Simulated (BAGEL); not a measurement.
# AlCl3F− (SMILES [F][Al-]([Cl])([Cl])[Cl]): RI-MP2/def2-SVP (density fitting with qzvpp-jkfit)

What is the energy change on altering one bond length of AlCl3F− at RI-MP2/def2-SVP (density fitting with qzvpp-jkfit)? 

The results are computed with BAGEL 1.2.2.

### 1 The structure to begin with

AlCl3F−: 5 atoms, total charge -1, spin state singlet. SMILES: `[F][Al-]([Cl])([Cl])[Cl]`. The shape comes from GFN2-xTB, which is rough for such elements, and wasn't checked as a minimum.

Bond lengths: F1–Al2 1.692 Å, Al2–Cl3 2.110 Å, Al2–Cl4 2.110 Å, Al2–Cl5 2.110 Å. Angles: F1–Al2–Cl3 109.1°, F1–Al2–Cl4 109.2°, F1–Al2–Cl5 109.1°, Cl3–Al2–Cl4 109.9°, Cl3–Al2–Cl5 109.7°, Cl4–Al2–Cl5 109.9°.

### 2 The energy at RI-MP2/def2-SVP (density fitting with qzvpp-jkfit)

Input file input.json:

```json
{ "bagel": [

{
  "title": "molecule",
  "basis": "svp",
  "df_basis": "qzvpp-jkfit",
  "angstrom": true,
  "geometry": [
    { "atom": "F", "xyz": [   -0.663180,   -0.084090,    1.637130 ] },
    { "atom": "Al", "xyz": [   -0.029700,   -0.004260,    0.070280 ] },
    { "atom": "Cl", "xyz": [    1.699900,   -1.208570,   -0.037160 ] },
    { "atom": "Cl", "xyz": [   -1.476100,   -0.701090,   -1.299310 ] },
    { "atom": "Cl", "xyz": [    0.469090,    1.998020,   -0.370950 ] }
  ]
},
{
  "title": "hf",
  "charge": -1
},
{
  "title": "mp2",
  "charge": -1,
  "ncore": 21
}

]}
```

Started as:

```bash
BAGEL_NUM_THREADS=1 BAGEL input.json > input.out
```

What it wrote:

```text
* using 1 threads per process

  ===============================================================
  ===============================================================

  *** Geometry ***

  { "atom" : "F", "xyz" : [     -1.253229,     -0.158907,      3.093727 ] },
  { "atom" : "Al", "xyz" : [     -0.056125,     -0.008050,      0.132810 ] },
  { "atom" : "Cl", "xyz" : [      3.212345,     -2.283866,     -0.070222 ] },
  { "atom" : "Cl", "xyz" : [     -2.789425,     -1.324868,     -2.455340 ] },
  { "atom" : "Cl", "xyz" : [      0.886452,      3.775711,     -0.700994 ] },

  Number of auxiliary basis functions:      589

  Since a DF basis is specified, we compute 2- and 3-index integrals:
    o Being stored without compression. Storage requirement is 0.035 GB

  Number of basis functions:       86
  Number of electrons      :       73

    * METHOD: MOLECULE                             0.27

  *** RHF ***

  === Nuclear Repulsion ===
   413.8748783560

      * DIIS with orbital gradients will be used.

  === RHF iteration (svp) ===
      0      -1719.50161703          0.01428916           0.12
      1      -1719.60350744          0.00918838           0.12
      2      -1719.65227023          0.00062362           0.12
      3      -1719.65276791          0.00015219           0.12
      4      -1719.65280660          0.00003061           0.12
      5      -1719.65280758          0.00000840           0.12
      6      -1719.65280767          0.00000237           0.12
      7      -1719.65280768          0.00000032           0.12
      8      -1719.65280768          0.00000009           0.12
      9      -1719.65280768          0.00000002           0.13
     10      -1719.65280768          0.00000001           0.16
    * SCF iteration converged.

    * Permanent dipole moment:
           (   -0.125890,    -0.014345,     0.321887) a.u.

    * METHOD: HF                                   1.57

  *** RHF ***

  === Nuclear Repulsion ===
   413.8748783560

      * DIIS with orbital gradients will be used.

  === RHF iteration (svp) ===
      0      -1719.65280768          0.00000000           0.15
    * SCF iteration converged.

    * Permanent dipole moment:
           (   -0.125890,    -0.014345,     0.321887) a.u.

  === DF-MP2 calculation ===

    * freezing 21 orbitals
    * 3-index integral transformation done
    * assembly done

      MP2 correlation energy:   -0.6419814464      0.06

      MP2 total energy:       -1720.2947891286

    * METHOD: MP2                                  0.38

  ===============================================================
```

Run time: 2.4 s. Hardware: 1 thread of Arm Neoverse V2, shared host; peak memory 0.16 GiB.

### 3 The distorted shape

Input file job.json:

```json
{ "bagel": [

{
  "title": "molecule",
  "basis": "svp",
  "df_basis": "qzvpp-jkfit",
  "angstrom": "true",
  "geometry": [
    { "atom": "F", "xyz": [    0.060041,    0.264335,    2.321945 ] },
    { "atom": "Al", "xyz": [    0.693521,    0.344165,    0.755095 ] },
    { "atom": "Cl", "xyz": [    2.423121,   -0.860145,    0.647655 ] },
    { "atom": "Cl", "xyz": [   -1.476100,   -0.701090,   -1.299310 ] },
    { "atom": "Cl", "xyz": [    1.192311,    2.346445,    0.313865 ] }
  ]
},
{ "title": "hf", "charge": -1 },
{ "title": "mp2", "charge": -1, "ncore": 21 }

]}
```

Started as:

```bash
BAGEL_NUM_THREADS=1 BAGEL job.json > job.out
```

What it wrote:

```text
* using 1 threads per process

  ===============================================================
  ===============================================================

  *** Geometry ***

  { "atom" : "F", "xyz" : [      0.113461,      0.499521,      4.387840 ] },
  { "atom" : "Al", "xyz" : [      1.310565,      0.650378,      1.426923 ] },
  { "atom" : "Cl", "xyz" : [      4.579035,     -1.625438,      1.223891 ] },
  { "atom" : "Cl", "xyz" : [     -2.789425,     -1.324868,     -2.455340 ] },
  { "atom" : "Cl", "xyz" : [      2.253141,      4.434138,      0.593119 ] },

  Number of auxiliary basis functions:      589

  Since a DF basis is specified, we compute 2- and 3-index integrals:
    o Being stored without compression. Storage requirement is 0.035 GB

  Number of basis functions:       86
  Number of electrons      :       73

    * METHOD: MOLECULE                             0.27

  *** RHF ***

  === Nuclear Repulsion ===
   370.9510797672

      * DIIS with orbital gradients will be used.

  === RHF iteration (svp) ===
      0      -1719.40001547          0.01507507           0.13
      1      -1719.52300793          0.00976188           0.15
      2      -1719.57952724          0.00072562           0.16
      3      -1719.58026934          0.00024349           0.16
      4      -1719.58036581          0.00004934           0.16
      5      -1719.58037059          0.00001654           0.16
      6      -1719.58037131          0.00000601           0.16
      7      -1719.58037141          0.00000091           0.16
      8      -1719.58037141          0.00000025           0.16
      9      -1719.58037141          0.00000009           0.14
     10      -1719.58037141          0.00000003           0.12
     11      -1719.58037141          0.00000001           0.12
    * SCF iteration converged.

    * Permanent dipole moment:
           (   -1.565268,    -0.689968,    -0.868481) a.u.

    * METHOD: HF                                   1.96

  *** RHF ***

  === Nuclear Repulsion ===
   370.9510797672

      * DIIS with orbital gradients will be used.

  === RHF iteration (svp) ===
      0      -1719.58037141          0.00000000           0.12
    * SCF iteration converged.

    * Permanent dipole moment:
           (   -1.565267,    -0.689968,    -0.868480) a.u.

  === DF-MP2 calculation ===

    * freezing 21 orbitals
    * 3-index integral transformation done
    * assembly done

      MP2 correlation energy:   -0.6379698554      0.04

      MP2 total energy:       -1720.2183412646

    * METHOD: MP2                                  0.29

  ===============================================================
```

Wall time 2.7 s (1 thread of Arm Neoverse V2, shared host); peak memory 0.16 GiB.

### 4 Summary of results

At RI-MP2/def2-SVP (density fitting with qzvpp-jkfit), 21 core orbitals frozen:

| quantity | value |
| --- | --- |
| first shape: total energy | -1720.29479 Eh |
| first shape: correlation energy (21 core orbitals frozen) | -642.0 mEh |
| distorted shape: total energy | -1720.21834 Eh |
| distorted shape: correlation energy (21 core orbitals frozen) | -638.0 mEh |
| energy change with the Al2–Cl4 bond stretched from 2.110 to 3.166 Å | 2.080 eV |

With the Al2–Cl4 bond stretched from 2.110 to 3.166 Å the energy rises by 2.08 eV (48 kcal/mol). The first shape isn't relaxed at this level, so the change isn't measured from a minimum.
